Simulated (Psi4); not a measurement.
# C3H7Br (1-bromopropane) at M06-L/def2-SVP

What is the vertical singlet–triplet gap of C3H7Br (1-bromopropane) at M06-L/def2-SVP? 

The results are computed with Psi4 1.11.

2 further runs of the same task are left out: 2 set aside as unsound or not needed.

### 1 Starting point

C3H7Br: 11 atoms, total charge 0, spin state singlet. As SMILES, `CCCBr`. The shape is that of a PBE0-D4/def2-TZVP optimisation. This is one conformer, not always the lowest.

Bond lengths: C1–C2 1.517 Å, C2–C3 1.510 Å, C3–Br4 1.953 Å, C1–H5 1.092 Å, C1–H6 1.092 Å, C1–H7 1.093 Å, C2–H8 1.094 Å, C2–H9 1.098 Å, C3–H10 1.089 Å, C3–H11 1.088 Å. Some angles: C1–C2–C3 114.2°, C2–C3–Br4 112.5°, C1–C2–H8 110.4°, C1–C2–H9 109.7°, C3–C2–H8 109.3°, C3–C2–H9 106.4°, C2–C1–H5 111.0°, C2–C1–H6 110.9°, C2–C1–H7 111.1°, C2–C3–H10 112.1°.

### 2 Energy and forces at M06-L/def2-SVP

Input file input.json:

```json
{
 "schema_name": "qcschema_input",
 "schema_version": 1,
 "molecule": {
  "schema_name": "qcschema_molecule",
  "schema_version": 2,
  "symbols": ["C", "C", "C", "Br", "H", "H", "H", "H", "H", "H", "H"],
  "geometry": [-1.04955389, 2.22288484, 0.32994618, -0.43973927, -0.48792729, 1.03613683, 1.41956226, -1.76387036, -0.71148189, 0.08050233, -2.20190888, -4.12262651, -1.92846551, 2.32228443, -1.53370172, -2.34855163, 3.06419091, 1.6939505, 0.66027031, 3.38242079, 0.28534864, -2.16940559, -1.61533789, 1.131568, 0.40175577, -0.54461907, 2.93096522, 3.14544913, -0.66575051, -0.9439182, 1.89841886, -3.66115539, -0.08069131],
  "molecular_charge": 0,
  "molecular_multiplicity": 1,
  "fix_symmetry": "c1",
  "fix_com": true,
  "fix_orientation": true
 },
 "driver": "gradient",
 "model": {
  "method": "m06-l",
  "basis": "def2-SVP"
 },
 "keywords": {
  "reference": "rks",
  "puream": true,
  "e_convergence": 1e-09,
  "d_convergence": 1e-08,
  "scf_type": "pk",
  "dft_radial_points": 99,
  "dft_spherical_points": 590,
  "scf_properties": ["MAYER_INDICES", "LOWDIN_CHARGES", "WIBERG_LOWDIN_INDICES"]
 }
}
```

On the command line:

```console
$ psi4 --qcschema input.json -n 1 --memory 1600MB
```

stdout:

```text
[...]
  Running in c1 symmetry.
[...]
  Nuclear repulsion =  245.542620496683469
[...]
  Multiplicity = 1
[...]
  Nalpha       = 30
  Nbeta        = 30
[...]
    Number of basis functions: 109
[...]
   @RKS iter   1: -2691.57068120675785   -1.29119e+00   1.42929e-02 ADIIS/DIIS
[...]
   @RKS iter  12: -2692.18390902951842   -8.64020e-12   8.45638e-09 DIIS
[...]
  @RKS Final Energy: -2692.18390902951842
   => Energetics <=
    Nuclear Repulsion Energy =            245.5426204966834689
    One-Electron Energy =               -4229.3135023409122368
    Two-Electron Energy =                1401.7651426921663642
    DFT Exchange-Correlation Energy =    -110.1781698774561988
    Empirical Dispersion Energy =           0.0000000000000000
    VV10 Nonlocal Energy =                  0.0000000000000000
    Total Energy =                      -2692.1839090295184178
[...]
 Multipole Moments:
 ------------------------------------------------------------------------------------
     Multipole            Electronic (a.u.)      Nuclear  (a.u.)        Total (a.u.)
 ------------------------------------------------------------------------------------
 L = 1.  Multiply by 2.5417464519 to convert [e a0] to [Debye]
 Dipole X            :         -1.8724092            2.0586675            0.1862583
 Dipole Y            :         75.1128730          -74.9582544            0.1546187
 Dipole Z            :        137.6244580         -136.8808000            0.7436580
 Magnitude           :                                                    0.7820655
[...]
  -Total Gradient:
     Atom            X                  Y                   Z
    ------   -----------------  -----------------  -----------------
       1       -0.001269750492     0.007068827784    -0.003064236267
       2       -0.003843560017    -0.005308032520     0.005124930337
       3        0.007714045421    -0.001896135058     0.001053774960
       4        0.000808682677     0.000310669802     0.002899281071
       5        0.002115794475    -0.000992893109     0.004173570484
       6        0.002568070631    -0.002481529888    -0.002073227554
       7       -0.003024528072    -0.002930099667     0.000375417429
       8        0.004075110339     0.003018964337    -0.001303433088
       9       -0.000809598542     0.000734803916    -0.004248055795
      10       -0.005577066074    -0.002147224109    -0.000415332388
      11       -0.002699710446     0.004656177022    -0.002333410178
[...]
```

Wall time 84 s (1 thread of Intel Xeon at 2.70GHz, shared host); peak memory 0.61 GiB.

### 3 The triplet, same level

Input file run.py:

```python
import psi4

psi4.set_memory('1600 MB')
psi4.set_num_threads(1)
psi4.core.set_output_file('output.dat', False)

geom = psi4.geometry("""
0 3
C     -0.555400     1.176300     0.174600
C     -0.232700    -0.258200     0.548300
C      0.751200    -0.933400    -0.376500
Br     0.042600    -1.165200    -2.181600
H     -1.020500     1.228900    -0.811600
H     -1.242800     1.621500     0.896400
H      0.349400     1.789900     0.151000
H     -1.148000    -0.854800     0.598800
H      0.212600    -0.288200     1.551000
H      1.664500    -0.352300    -0.499500
H      1.004600    -1.937400    -0.042700
units angstrom
symmetry c1
""")

psi4.set_options({
    'basis': 'def2-SVP',
    'reference': 'uks',
    'puream': True,
    'e_convergence': 1e-09,
    'd_convergence': 1e-08,
    'scf_type': 'pk',
    'dft_radial_points': 99,
    'dft_spherical_points': 590,
    'maxiter': 100,
})

energy_value, wavefunction = psi4.gradient('M06-L', molecule=geom, return_wfn=True)
psi4.oeprop(wavefunction, 'MULLIKEN_CHARGES', 'QUADRUPOLE', 'DIPOLE', title='M06-L')
print('gradient / Eh bohr^-1')
print(energy_value.np.round(6))
print(f'energy = {wavefunction.energy():.10f} Eh')
for k, v in sorted(psi4.core.scalar_variables().items()):
    print(f'{k:45s} {v:18.10f}')
```

On the command line:

```console
$ python run.py
```

output.dat:

```text
[...]
  Running in c1 symmetry.
[...]
  Nuclear repulsion =  245.542620113147109
[...]
  Multiplicity = 3
[...]
  Nalpha       = 31
  Nbeta        = 29
[...]
    Number of basis functions: 109
[...]
   @UKS iter   1: -2691.27562740957092   -9.96132e-01   1.45626e-02 DIIS/ADIIS
[...]
   @UKS iter  19: -2691.97022257207709   -3.63798e-12   4.74300e-09 DIIS
[...]
   @S^2 Observed:                2.005859594E+00
[...]
  @UKS Final Energy: -2691.97022257207709
   => Energetics <=
    Nuclear Repulsion Energy =            245.5426201131471089
    One-Electron Energy =               -4228.1318245656966610
    Two-Electron Energy =                1400.8207034575680154
    DFT Exchange-Correlation Energy =    -110.2017215770955829
    Empirical Dispersion Energy =           0.0000000000000000
    VV10 Nonlocal Energy =                  0.0000000000000000
    Total Energy =                      -2691.9702225720770912
[...]
  -Total Gradient:
     Atom            X                  Y                   Z
    ------   -----------------  -----------------  -----------------
       1       -0.002178378028     0.007202663022    -0.004001604758
       2       -0.016404748410     0.000420470363    -0.000615667169
       3       -0.018583856558    -0.029218498014    -0.111229290984
       4        0.046206222824     0.018183623357     0.122113428074
       5        0.002811969114    -0.001356080187     0.005733321477
       6        0.003041246412    -0.003243790829    -0.001564180888
       7       -0.003385041053    -0.003071499558     0.000306138929
       8        0.007405818118     0.003523732853    -0.000296639178
       9        0.005400773009    -0.002684385270    -0.008710631385
      10       -0.014515923814    -0.001517691455     0.000411709744
      11       -0.009822294122     0.011789587486    -0.002123216174
[...]
 Multipole Moments:
 ------------------------------------------------------------------------------------
     Multipole            Electronic (a.u.)      Nuclear  (a.u.)        Total (a.u.)
 ------------------------------------------------------------------------------------
 L = 1.  Multiply by 2.5417464519 to convert [e a0] to [Debye]
 Dipole X            :          0.5514185           -0.4860635            0.0653551
 Dipole Y            :         -9.5255746            9.5610538            0.0354792
 Dipole Z            :        -17.3937071           17.5720119            0.1783048
 Magnitude           :                                                    0.1931907
 L = 2.  Multiply by 1.3450342976 to convert [e a0^2] to [Debye ang]
 Quadrupole XX       :        -77.0397342           48.0568741          -28.9828602
 Quadrupole XY       :         47.1600752          -46.6445289            0.5155463
[...]
```

On the terminal:

```text
gradient / Eh bohr^-1
[[-0.002178  0.007203 -0.004002]
 [-0.016405  0.00042  -0.000616]
 [-0.018584 -0.029218 -0.111229]
 [ 0.046206  0.018184  0.122113]
 [ 0.002812 -0.001356  0.005733]
 [ 0.003041 -0.003244 -0.001564]
 [-0.003385 -0.003071  0.000306]
 [ 0.007406  0.003524 -0.000297]
 [ 0.005401 -0.002684 -0.008711]
 [-0.014516 -0.001518  0.000412]
 [-0.009822  0.01179  -0.002123]]
energy = -2691.9702225721 Eh
CURRENT ENERGY                                  -2691.9702225721
CURRENT REFERENCE ENERGY                        -2691.9702225721
DD SOLVATION ENERGY                                 0.0000000000
DFT FUNCTIONAL TOTAL ENERGY                     -2691.9702225721
DFT TOTAL ENERGY                                -2691.9702225721
DFT VV10 ENERGY                                     0.0000000000
DFT XC ENERGY                                    -110.2017215771
GRID ELECTRONS ALPHA                               30.9999993253
GRID ELECTRONS BETA                                28.9999992554
GRID ELECTRONS TOTAL                               59.9999985807
NUCLEAR REPULSION ENERGY                          245.5426201131
ONE-ELECTRON ENERGY                             -4228.1318245657
PCM POLARIZATION ENERGY                             0.0000000000
PE ENERGY                                           0.0000000000
SCF ITERATION ENERGY                            -2691.9702225721
SCF ITERATIONS                                     19.0000000000
SCF TOTAL ENERGY                                -2691.9702225721
TWO-ELECTRON ENERGY                              1400.8207034576
XC GRID RADIAL POINTS                              99.0000000000
XC GRID SPHERICAL POINTS                          590.0000000000
XC GRID TOTAL POINTS                           598218.0000000000
```

Wall time 2.9 min (1 thread of Intel Xeon at 2.70GHz, shared host); peak memory 0.61 GiB.

### 4 Results

At M06-L/def2-SVP:

| quantity | value |
| --- | --- |
| singlet: total energy | -2692.18391 Eh |
| singlet: dipole moment | 1.99 D |
| singlet: HOMO energy | -6.64 eV |
| singlet: LUMO energy | -0.25 eV |
| singlet: HOMO–LUMO gap | 6.40 eV |
| singlet: largest force on an atom | 0.428 eV/Å |
| triplet: total energy | -2691.97022 Eh |
| triplet: dipole moment | 0.49 D |
| triplet: HOMO energy (highest over α and β) | -1.09 eV |
| triplet: ⟨S²⟩ | 2.006 |
| triplet: largest force on an atom | 6.779 eV/Å |
| vertical energy of the triplet above the singlet | 5.815 eV |

At this shape the triplet lies 5.81 eV (134 kcal/mol) above the singlet. The largest force (singlet) is 0.43 eV/Å: the shape isn't a stationary point for this species at this level. Mulliken charges (triplet) run from -0.26 on C3 to +0.07 on H11.
